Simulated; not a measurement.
# RbTiSi4: from a guess to a relaxed structure

Aim: relax a trial structure of RbTiSi4 and see where it ends.

Computed with an electronic-structure code (DFT PBE, scalar-relativistic, plane waves, PAW, unless a step's input says otherwise).

2 further runs of the same task are left out: 1 that didn't finish, 1 set aside as unsound or not needed.

## 1. The structure to begin with

It takes space group P6/mmm (No. 191, hexagonal). The conventional cell has a = 3.966 Å, b = 3.966 Å, c = 7.877 Å, α = 90.00°, β = 90.00°, γ = 120.00°. Around Rb (site symmetry 6/mmm) lie 12 Si at 2.97 Å. Ti (site symmetry 6/mmm) has 12 Si at 3.07 Å as nearest neighbours. Si (site symmetry 3m) is surrounded by 3 Si at 2.29 Å and 3 Rb at 2.97 Å and 3 Ti at 3.07 Å.

As a file:

```
CELL_PARAMETERS angstrom
3.96575 0.00000 0.00000
-1.98287 3.43444 0.00000
0.00000 0.00000 7.87707
ATOMIC_POSITIONS crystal
Rb 0.00000 0.00000 0.50000
Ti 0.00000 0.00000 0.00000
Si 0.33333 0.66667 0.74015
Si 0.66667 0.33333 0.74015
Si 0.33333 0.66667 0.25985
Si 0.66667 0.33333 0.25985
```

Recipe of the guess: Rb between sheets of the MB2-sandwich type, stage 1 (P6/mmm, No. 191). Lengths come from tabulated atomic sizes and are only a guess.

## 2. The guess as it stands, on a coarse mesh

input.yaml reads:

```yaml
crystal:
  lattice:
    - [3.96574941, 0.0, 0.0]
    - [-1.98287471, 3.43443974, 0.0]
    - [0.0, 0.0, 7.87706711]
  atoms:
    - { symbol: Rb, position: [0.0, 0.0, 0.5] }
    - { symbol: Ti, position: [0.0, 0.0, 0.0] }
    - { symbol: Si, position: [0.33333333, 0.66666667, 0.74015222] }
    - { symbol: Si, position: [0.66666667, 0.33333333, 0.74015222] }
    - { symbol: Si, position: [0.33333333, 0.66666667, 0.25984778] }
    - { symbol: Si, position: [0.66666667, 0.33333333, 0.25984778] }
basis:
  ecutwfc: 420
kpoints:
  mp_grid: { grid: [6, 6, 2] }
hamiltonian:
  xc: pbe
scf:
  occupations: { method: gaussian, width: 0.1 }
  lower_state_search: "off"
output:
  forces: true
  stress: true
  eigenvalues: true
```

Run with:

```console
> dft run input.yaml --threads 1 --pin off --max-ram 2048MiB --backend cpu --events-out ev --progress --plain --runs-dir out
```

Log (excerpt; [...] marks lines left out):

```text
Warning: RAYON_NUM_THREADS=1 ignored (pool sized by the plan → 1); use --threads N
[...]
Pseudopotentials: kind: paw
Pseudopotential: Rb, paw, valence charge 9, recommended cutoff 420 eV (normal), Rb.paw
Pseudopotential: Ti, paw, valence charge 12, recommended cutoff 420 eV (normal), Ti.paw
Pseudopotential: Si, paw, valence charge 4, recommended cutoff 420 eV (normal), Si.paw
Functional definition: PBE
[...]
Crystal: 6 atoms, lattice volume = 107.287 Å³
Basis set: ecut = 420 eV, 2127 PW (Γ), exchange–correlation on 54×54×108 points (8 copies of the dense FFT grid, shifted against one another)
Bands: 25, of which v1, the nominal top of the filled ones, is band 19 counted from 1 (18 counted from 0)
[...]
SCF converged after 7 iterations
Free energy (F): -8307.260639 eV
[...]
E sigma→0 (E₀):  -8307.252518 eV
Entropy (-TS):   -0.016243 eV (-2.707 meV/atom)
Fermi energy:    9.994479 eV
[...]
--- Forces (eV/Å), atoms counted from 1 ---
  atom   1  Rb    -0.00000000     0.00000000     0.00000000
  atom   2  Ti     0.00000000     0.00000000     0.00000000
  atom   3  Si     0.00000000    -0.00000000     2.08512463
  atom   4  Si    -0.00000000     0.00000000     2.08512463
  atom   5  Si     0.00000000    -0.00000000    -2.08512463
  atom   6  Si    -0.00000000     0.00000000    -2.08512463
[...]
--- Stress (GPa, compression-positive) ---
        8.046711      -0.000000       0.000000
       -0.000000       8.046711       0.000000
        0.000000       0.000000       8.726370
  P = ⅓ Tr σ = 8.2733 GPa (82.733 kbar)
--- Band table (eV; the first three rows and the last of 14) ---
[... band rows left out ...]
[...]
```

Wall time 1.5 s (1 thread of Intel Xeon 6975P-C (Granite Rapids), shared host); peak memory 0.42 GiB.

From the probe: pressure 8.3 GPa, largest force 2.09 eV/Å, gap on this mesh none (metal). A cheap, loose relaxation comes first.

## 3. Coarse relaxation

input.yaml: that of step 2 with these lines changed.

```diff
@@ -25 +25,6 @@
   eigenvalues: true
+relax:
+  adjacent_minimum: "off"
+  f_tol: 0.04
+  max_steps: 70
+  cell: { stress_tol: 0.4 }
```

Run with:

```console
> dft run input.yaml --threads 1 --pin off --max-ram 2048MiB --backend cpu --events-out ev --progress --plain --runs-dir out
```

Log:

```text
Warning: RAYON_NUM_THREADS=1 ignored (pool sized by the plan → 1); use --threads N
Engine: dft, x86_64-unknown-linux-gnu
[... 5 set-up lines as earlier in the session ...]
  parameter kappa = 0.804
  parameter beta = 0.06672455060314922
  exchange = pbe_x(kappa = kappa, mu = beta*pi^2/3)
  correlation = pbe_c(beta = beta)
Crystal: 6 atoms, lattice volume = 107.287 Å³
Basis set: ecut = 420 eV, 2127 PW (Γ), exchange–correlation on 54×54×108 points (8 copies of the dense FFT grid, shifted against one another)
Bands: 25, of which v1, the nominal top of the filled ones, is band 19 counted from 1 (18 counted from 0)
Symmetry: 24 space group operations
Space group: P6/mmm (ITA 191), of the structure as read, at distance tolerance 4.8e-5 Å
k-points: 14 of 72
Non-local potential: Rb, projectors of the file, l = 0: 3, l = 1: 2, l = 2: 2
Non-local potential: Ti, projectors of the file, l = 0: 3, l = 1: 2, l = 2: 3, l = 3: 1
Non-local potential: Si, projectors of the file, l = 0: 2, l = 1: 2, l = 2: 2
PAW form: soft (Blöchl's): semilocal exchange-correlation on the pseudo side does not see the compensation charge
PAW one-centre angular grid: Rb, 110 points (default); XC on 64 Gauss nodes
PAW one-centre angular grid: Ti, 590 points (default); XC on 64 Gauss nodes
PAW one-centre angular grid: Si, 110 points (default); XC on 64 Gauss nodes
Initial density: superposition of atomic densities (neutral atoms: chi_scale 0, normalization atom), corrected by the library's trained network
Initial wavefunctions: pseudopotential atomic-orbital guess
Functional: x = pbe(κ = 0.804, μ = 0.2195149727645171), c = pbe(β = 0.06672455060314922)
SCF iter   1: F=—  HF=-8307.289657 eV  |F-HF|=—  |Δ(HF+E_count)|=         —  Δρ=5.05e-3  dr2=1.20e-1  ethr=1.77e-3  ⟨swp⟩=6.4  Hψ=1830  notcnv=0
preconditioner: auto → Kerker (q_TF=auto, 2.285 Å⁻¹)  [metal: Δε(μ)=0.031 eV  Ē_g=7.668 eV  σ=0.100 eV  W_gap=0.17  n_scr=22 (ndim 8)  ℏωp=18.6 eV  f_vac=0.000  D(μ)=2.94/eV (n_scr^D=22)]
SCF iter   2: F=—  HF=-8307.273505 eV  |F-HF|=—  |Δ(HF+E_count)|=   1.62e-2  Δρ=3.11e-3  dr2=5.91e-2  ethr=3.25e-4  ⟨swp⟩=1.1  Hψ=463  notcnv=0
SCF iter   3: F=—  HF=-8307.260690 eV  |F-HF|=—  |Δ(HF+E_count)|=   1.28e-2  Δρ=9.36e-4  dr2=1.17e-3  ethr=1.60e-4  ⟨swp⟩=2.0  Hψ=447  notcnv=0
SCF iter   4: F=—  HF=-8307.260582 eV  |F-HF|=—  |Δ(HF+E_count)|=   1.08e-4  Δρ=3.15e-4  dr2=2.01e-4  ethr=3.15e-6  ⟨swp⟩=2.1  Hψ=490  notcnv=0
SCF iter   5: F=—  HF=-8307.260564 eV  |F-HF|=—  |Δ(HF+E_count)|=   1.90e-5  Δρ=6.84e-5  dr2=2.44e-5  ethr=5.43e-7  ⟨swp⟩=2.4  Hψ=497  notcnv=0
SCF iter   6: F=—  HF=-8307.260640 eV  |F-HF|=—  |Δ(HF+E_count)|=   7.60e-5  Δρ=3.08e-5  dr2=3.76e-6  ethr=6.59e-8  ⟨swp⟩=1.2  Hψ=346  notcnv=0  defer=1
SCF iter   7: F=-8307.260639 eV  HF=-8307.260639 eV  |F-HF|=6.49e-8  |Δ(HF+E_count)|=   2.65e-7  Δρ=4.00e-6  dr2=7.89e-8  ethr=2.70e-10  ⟨swp⟩=8.7  Hψ=1775  notcnv=0
SCF 1 converged in 7 iterations: F = -8307.260639 eV  dr2 = 7.89e-8
relax step   1: F+E_penalty+E_count = -8307.26063917 eV  Δ(F+E_penalty+E_count) = +0.000e0 eV  max|allowed force component| = 2.085e0 eV/Å  Δτ_max = 0.0000 Å  P = +8.273 GPa  Ω = 107.287 Å³  (7 SCF iters, dr2 threshold 1.00e-7 eV, accepted)
Crystal: 6 atoms, lattice volume = 112.144 Å³
Basis set: ecut = 420 eV, 2163 PW (Γ), exchange–correlation on 54×54×108 points (8 copies of the dense FFT grid, shifted against one another)
Initial density: handed on by an earlier stage of this run
Initial wavefunctions: those handed on with the density
iter 1 solved again at ethr=1.99e-3 eV; its pass at ethr=3.10e-3 eV (dr2=7.36e-1 eV) is discarded
SCF iter   1: F=—  HF=-8308.844100 eV  |F-HF|=—  |Δ(HF+E_count)|=         —  Δρ=1.33e-2  dr2=7.20e-1  ethr=1.99e-3  ⟨swp⟩=1.0  Hψ=2210  notcnv=0
preconditioner: auto → Kerker (q_TF=auto, 2.268 Å⁻¹)  [metal: Δε(μ)=0.058 eV  Ē_g=7.478 eV  σ=0.100 eV  W_gap=0.31  n_scr=22 (ndim 8)  ℏωp=18.2 eV  f_vac=0.000  D(μ)=4.35/eV (n_scr^D=36)]
SCF iter   2: F=—  HF=-8308.804528 eV  |F-HF|=—  |Δ(HF+E_count)|=   3.96e-2  Δρ=7.28e-3  dr2=2.58e-1  ethr=1.94e-3  ⟨swp⟩=1.0  Hψ=350  notcnv=0
SCF iter   3: F=—  HF=-8308.780408 eV  |F-HF|=—  |Δ(HF+E_count)|=   2.41e-2  Δρ=1.07e-3  dr2=7.88e-3  ethr=6.96e-4  ⟨swp⟩=1.9  Hψ=410  notcnv=0
SCF iter   4: F=—  HF=-8308.779416 eV  |F-HF|=—  |Δ(HF+E_count)|=   9.92e-4  Δρ=5.50e-4  dr2=7.48e-4  ethr=2.13e-5  ⟨swp⟩=2.0  Hψ=418  notcnv=0
SCF iter   5: F=—  HF=-8308.779278 eV  |F-HF|=—  |Δ(HF+E_count)|=   1.37e-4  Δρ=1.32e-4  dr2=3.14e-5  ethr=2.02e-6  ⟨swp⟩=2.1  Hψ=444  notcnv=0
SCF iter   6: F=—  HF=-8308.779362 eV  |F-HF|=—  |Δ(HF+E_count)|=   8.34e-5  Δρ=2.92e-5  dr2=9.09e-7  ethr=8.49e-8  ⟨swp⟩=2.1  Hψ=521  notcnv=0
SCF iter   7: F=-8308.779362 eV  HF=-8308.779362 eV  |F-HF|=5.79e-8  |Δ(HF+E_count)|=   1.78e-7  Δρ=8.83e-6  dr2=8.71e-8  ethr=1.62e-9  ⟨swp⟩=6.6  Hψ=1688  notcnv=0
SCF 2 converged in 7 iterations: F = -8308.779362 eV  dr2 = 8.71e-8
relax step   2: F+E_penalty+E_count = -8308.77936185 eV  Δ(F+E_penalty+E_count) = -1.519e0 eV  max|allowed force component| = 1.302e0 eV/Å  Δτ_max = 0.1950 Å  P = +3.371 GPa  Ω = 112.144 Å³  energy of the carried Pulay correction = -5.820e-4 eV  (7 SCF iters, dr2 threshold 6.00e-7 eV, accepted)
Crystal: 6 atoms, lattice volume = 117.075 Å³
Basis set: ecut = 420 eV, 2297 PW (Γ), exchange–correlation on 54×54×108 points (8 copies of the dense FFT grid, shifted against one another)
iter 1 solved again at ethr=2.55e-3 eV; its pass at ethr=3.10e-3 eV (dr2=9.43e-1 eV) is discarded
SCF iter   1: F=—  HF=-8309.768601 eV  |F-HF|=—  |Δ(HF+E_count)|=         —  Δρ=1.43e-2  dr2=9.20e-1  ethr=2.55e-3  ⟨swp⟩=1.0  Hψ=2027  notcnv=0
preconditioner: auto → Resta (q_TF=auto, 2.252 Å⁻¹)  ε∞=6.6  [insulator: Δε(μ)=0.131 eV  Ē_g=7.566 eV  σ=0.100 eV  W_gap=0.55  n_scr=24 (ndim 8)  ℏωp=17.8 eV  f_vac=0.000  D(μ)=4.24/eV (n_scr^D=36)  ε∞_Penn≈6.6]
SCF iter   2: F=—  HF=-8309.702806 eV  |F-HF|=—  |Δ(HF+E_count)|=   6.58e-2  Δρ=6.92e-3  dr2=1.81e-1  ethr=2.49e-3  ⟨swp⟩=1.1  Hψ=352  notcnv=0
SCF iter   3: F=—  HF=-8309.690064 eV  |F-HF|=—  |Δ(HF+E_count)|=   1.27e-2  Δρ=1.16e-3  dr2=1.71e-3  ethr=4.88e-4  ⟨swp⟩=2.1  Hψ=449  notcnv=0
SCF iter   4: F=—  HF=-8309.690350 eV  |F-HF|=—  |Δ(HF+E_count)|=   2.86e-4  Δρ=1.45e-4  dr2=3.51e-5  ethr=4.63e-6  ⟨swp⟩=2.0  Hψ=456  notcnv=0
SCF iter   5: F=—  HF=-8309.690459 eV  |F-HF|=—  |Δ(HF+E_count)|=   1.09e-4  Δρ=5.06e-5  dr2=5.07e-6  ethr=9.48e-8  ⟨swp⟩=2.3  Hψ=546  notcnv=0
SCF iter   6: F=-8309.690460 eV  HF=-8309.690460 eV  |F-HF|=1.42e-8  |Δ(HF+E_count)|=   1.36e-6  Δρ=1.53e-5  dr2=2.42e-7  ethr=1.62e-9  ⟨swp⟩=4.6  Hψ=1769  notcnv=0
SCF 3 converged in 6 iterations: F = -8309.690460 eV  dr2 = 2.42e-7
relax step   3: F+E_penalty+E_count = -8309.69046044 eV  Δ(F+E_penalty+E_count) = -9.111e-1 eV  max|allowed force component| = 5.103e-1 eV/Å  Δτ_max = 0.1950 Å  P = +1.399 GPa  Ω = 117.075 Å³  energy of the carried Pulay correction = -1.147e-3 eV  (6 SCF iters, dr2 threshold 6.00e-7 eV, accepted)
[... 13 lines left out ...]
relax step   4: F+E_penalty+E_count = -8309.95079726 eV  Δ(F+E_penalty+E_count) = -2.603e-1 eV  max|allowed force component| = 5.057e-2 eV/Å  Δτ_max = 0.1204 Å  P = +0.757 GPa  Ω = 121.728 Å³  energy of the carried Pulay correction = -1.658e-3 eV  (7 SCF iters, dr2 threshold 6.00e-7 eV, accepted)
[... 12 lines left out ...]
relax step   5: F+E_penalty+E_count = -8309.97778484 eV  Δ(F+E_penalty+E_count) = -2.699e-2 eV  max|allowed force component| = 4.418e-3 eV/Å  Δτ_max = 0.0245 Å  P = +0.053 GPa  Ω = 124.526 Å³  energy of the carried Pulay correction = -1.956e-3 eV  (6 SCF iters, dr2 threshold 6.00e-7 eV, accepted)
[... 12 lines left out ...]
relax step   6: F+E_penalty+E_count = -8309.99086812 eV  Δ(F+E_penalty+E_count) = -1.308e-2 eV  max|allowed force component| = 3.632e-3 eV/Å  Δτ_max = 0.0000 Å  P = +0.211 GPa  Ω = 124.526 Å³  stress off target by 5.84e-1 GPa  SCF on the basis re-selected at this cell (its energy is not comparable with the rows above)  (6 SCF iters)
[... 12 lines left out ...]
relax step   7: F+E_penalty+E_count = -8309.99261579 eV  Δ(F+E_penalty+E_count) = -1.748e-3 eV  max|allowed force component| = 1.554e-3 eV/Å  Δτ_max = 0.0046 Å  P = +0.030 GPa  Ω = 125.297 Å³  energy of the carried Pulay correction = -8.694e-5 eV  (6 SCF iters, dr2 threshold 6.00e-7 eV, accepted)
iter 1 solved again at ethr=3.54e-7 eV; its pass at ethr=3.10e-3 eV (dr2=1.31e-4 eV) is discarded
SCF iter   1: F=—  HF=-8309.992657 eV  |F-HF|=—  |Δ(HF+E_count)|=         —  Δρ=4.14e-5  dr2=6.43e-8  ethr=3.54e-7  ⟨swp⟩=3.1  Hψ=2737  notcnv=0
eigensolver tolerance schedule: the retry pair's looser diagonalisation over-reported the residual by 2037.74 of it (diagonalisation noise at 0.30 of the residual, at the tolerance the schedule requests for it); recorded, not acted on — ethr = c·dr2/N_el stays at c = 1.0e-1
preconditioner: auto → Kerker (q_TF=auto, 2.226 Å⁻¹)  [metal: Δε(μ)=0.087 eV  Ē_g=7.890 eV  σ=0.100 eV  W_gap=0.45  n_scr=24 (ndim 8)  ℏωp=17.2 eV  f_vac=0.000  D(μ)=4.85/eV (n_scr^D=36)]
SCF iter   2: F=—  HF=-8309.992700 eV  |F-HF|=—  |Δ(HF+E_count)|=   4.26e-5  Δρ=2.10e-5  dr2=2.02e-8  ethr=1.74e-10  ⟨swp⟩=3.3  Hψ=742  notcnv=0
iter 3 did not close the SCF: its close was put off for the readings that it lacked (scf_convergence_deferred on its scf_iter line)
SCF iter   3: F=-8309.992708 eV  HF=-8309.992708 eV  |F-HF|=1.46e-9  |Δ(HF+E_count)|=   7.69e-6  Δρ=1.02e-6  dr2=2.54e-9  ethr=5.46e-11  ⟨swp⟩=2.0  Hψ=535  notcnv=0
iter 4 did not close the SCF: its close was put off for the readings that it lacked (scf_convergence_deferred on its scf_iter line)
SCF iter   4: F=-8309.992708 eV  HF=-8309.992708 eV  |F-HF|=2.58e-9  |Δ(HF+E_count)|=  2.26e-10  Δρ=6.32e-7  dr2=7.31e-10  ethr=6.87e-12  ⟨swp⟩=1.2  Hψ=359  notcnv=0
iter 5 did not close the SCF: its close was put off for the readings that it lacked (scf_convergence_deferred on its scf_iter line)
SCF iter   5: F=-8309.992708 eV  HF=-8309.992708 eV  |F-HF|=3.27e-11  |Δ(HF+E_count)|=   2.84e-9  Δρ=1.06e-7  dr2=2.49e-11  ethr=1.98e-12  ⟨swp⟩=2.1  Hψ=536  notcnv=0
SCF iter   6: F=-8309.992708 eV  HF=-8309.992708 eV  |F-HF|=3.64e-12  |Δ(HF+E_count)|=  4.18e-11  Δρ=3.74e-8  dr2=7.81e-12  ethr=1.00e-12  ⟨swp⟩=2.6  Hψ=911  notcnv=0
SCF 8 converged in 6 iterations: F = -8309.992708 eV  dr2 = 7.81e-12
relax step   8: F+E_penalty+E_count = -8309.99270775 eV  Δ(F+E_penalty+E_count) = -9.195e-5 eV  max|allowed force component| = 1.563e-3 eV/Å  Δτ_max = 0.0000 Å  P = +0.030 GPa  Ω = 125.297 Å³  stress off target by 6.85e-2 GPa  SCF on the basis re-selected at this cell (its energy is not comparable with the rows above)  (6 SCF iters)
basis re-selected at this cell: Δ(F+E_penalty+E_count) = -9.195e-5 eV, ΔP = -0.000 GPa vs the last step (what re-selecting the basis moved, of the pressure what is left beyond the Pulay correction that the steps carried, after the strain that the cell walked since its last selection, with what the two solves' SCF thresholds leave and, on support functions, any second-order correction that the steps lacked; it is no measure of the basis error at this ecutwfc). This SCF's stress stands 6.85e-2 GPa from its target on what of the cell is left free (relax.cell.stress_tol is 4.00e-1 GPa) and its largest allowed force component is 1.56e-3 eV/Å (relax.f_tol is 4.00e-2 eV/Å): within both
SCF converged after 6 iterations
Free energy (F): -8309.992708 eV
Harris-Foulkes:  -8309.992708 eV  (|F-HF|=3.64e-12)
Internal energy: -8309.968447 eV  (E = F + TS)
E sigma→0 (E₀):  -8309.980577 eV
Entropy (-TS):   -0.024261 eV (-4.043 meV/atom)
Fermi energy:    8.321121 eV
--- Per-component energies (eV) ---
  E_band       = -230.404998
  E_kinetic    = 629.261000
  E_local      = -2082.858840  (includes V_loc(G=0)·N_el)
  E_nonlocal   = 285.502439
  E_hartree    = 801.875135
  E_xc         = -450.618886
  E_vxc        = -448.344147  (∫ρ·V_xc dr)
  E_paw        = -5716.587384  (= ΣΔE_a)
  E_vpaw       = -217.715795  (= ΣTr[D̂ρ^β])
  E_aug_tail   = 0.000164  (compensation charges beyond the density's cutoff)
  E_ewald      = -1776.542076
  E_smearing   = -0.024261  (= −TS)
  E_closure    = 0.000000  (closes the sum)
  Σ components = -8309.992708   (vs F -8309.992708, Δ=0.00e0)
--- Forces (eV/Å), atoms counted from 1 ---
  atom   1  Rb     0.00000000     0.00000000     0.00000000
  atom   2  Ti     0.00000000    -0.00000000     0.00000000
  atom   3  Si    -0.00000000    -0.00000000     0.00156259
  atom   4  Si     0.00000000     0.00000000     0.00156259
  atom   5  Si     0.00000000    -0.00000000    -0.00156259
  atom   6  Si     0.00000000     0.00000000    -0.00156259
  max |Σ_I F_I| component: 3.70e-17 eV/Å
--- Stress (GPa, compression-positive) ---
        0.010079      -0.000000       0.000000
       -0.000000       0.010079      -0.000000
        0.000000      -0.000000       0.068462
  P = ⅓ Tr σ = 0.0295 GPa (0.295 kbar)
--- Band table (eV; the first three rows and the last of 14) ---
  k-point 0: bands = ["-48.8774", "-25.1940", "-25.1940", "-25.0524", "-19.2198", "-3.8446", "-3.7017", "-3.0922", "-3.0922", "-2.3246", "2.9799", "5.2858", "5.2858", "6.2705", "6.3558", "6.3558", "7.5368", "7.5368", "7.9058", "8.0621", "9.1333", "9.4620", "9.4620", "9.7030", "9.7030"]
  k-point 1: bands = ["-48.8774", "-25.1940", "-25.1940", "-25.0524", "-19.2198", "-4.1273", "-3.0922", "-3.0922", "-2.9322", "-2.8813", "3.4166", "5.2937", "5.2937", "5.3768", "6.3355", "6.3355", "7.5563", "7.5563", "7.9244", "8.7368", "9.0776", "9.5079", "9.5079", "9.6000", "9.6000"]
  k-point 2: bands = ["-48.8771", "-25.1996", "-25.1954", "-25.0514", "-19.2054", "-3.7037", "-3.4918", "-3.1552", "-3.1295", "-2.1695", "3.3446", "3.6252", "4.4049", "5.0905", "5.5266", "6.3122", "7.7360", "7.9575", "8.5524", "8.5817", "8.9548", "9.1534", "10.2336", "10.6940", "10.8353"]
  k-point 13: bands = ["-48.8761", "-25.2096", "-25.2096", "-25.0479", "-19.1545", "-3.5749", "-3.5749", "-3.2746", "-0.5545", "-0.5545", "0.0207", "0.0207", "2.6251", "3.2812", "5.8852", "5.8852", "7.4920", "7.4920", "8.9971", "9.3524", "9.3524", "10.7514", "10.7514", "10.9690", "12.1066"]
--- Relaxed structure (6 steps of the walk, 6 accepted, 2 SCFs on fresh bases) ---
  F+E_penalty+E_count = -8309.99270775 eV   max|allowed force component| = 1.563e-3 eV/Å   (the final SCF, on the basis selected at the relaxed cell)
  cell:  # Å, volume = 125.2965 Å³
    - [3.993795490625041, 2.9071666083145455e-9, 6.429499604443825e-34]
    - [-1.9968977478302008, 3.458728350947438, -6.230809385960699e-34]
    - [-1.2770751403683093e-33, -6.917490343661675e-34, 9.07061363352848]
  atoms:
    - { symbol: Rb, position: [-2.2962564384383633e-34, -2.589665901091877e-34, 0.5] }
    - { symbol: Ti, position: [6.730970969420577e-34, -4.2836584504565835e-36, -2.3490617534025226e-18] }
    - { symbol: Si, position: [0.33333333333333326, 0.6666666666666664, 0.8086340594958094] }
    - { symbol: Si, position: [0.6666666666666666, 0.33333333333333326, 0.8086340594958094] }
    - { symbol: Si, position: [0.33333333333333326, 0.6666666666666664, 0.19136594050419065] }
    - { symbol: Si, position: [0.6666666666666666, 0.33333333333333326, 0.19136594050419065] }
```

It took 14 s on 1 thread of Intel Xeon 6975P-C (Granite Rapids), shared host; peak memory 0.46 GiB.

The steps of the relaxation:

```csv
step,energy from step 1 (eV/cell),largest force component (eV/Å),pressure (GPa),volume (Å³)
1,0.0000,2.0851,8.27,107.29
2,-1.5187,1.3020,3.37,112.14
3,-2.4298,0.5103,1.40,117.07
4,-2.6902,0.0506,0.76,121.73
5,-2.7171,0.0044,0.05,124.53
6,-2.7302,0.0036,0.21,124.53
7,-2.7320,0.0016,0.03,125.30
8,-2.7321,0.0016,0.03,125.30
```

Step 1 is the start. Steps 6, 8 each repeat the geometry before them on a plane-wave basis chosen anew, so the energy can jump there without any move.

|  | before | after | change |
| --- | --- | --- | --- |
| a (Å) | 3.966 | 3.994 | +0.7 % |
| b (Å) | 3.966 | 3.994 | +0.7 % |
| c (Å) | 7.877 | 9.071 | +15.2 % |
| volume (Å³/atom) | 17.88 | 20.88 | +16.8 % |
| shortest distance (Å) | 2.290 | 2.306 | +0.7 % |
| space group (0.01 Å) | P6/mmm | P6/mmm | same |

The run keeps the 24 symmetry operations of the start, so it could not have lowered the symmetry.

[end of part 1 of 4]
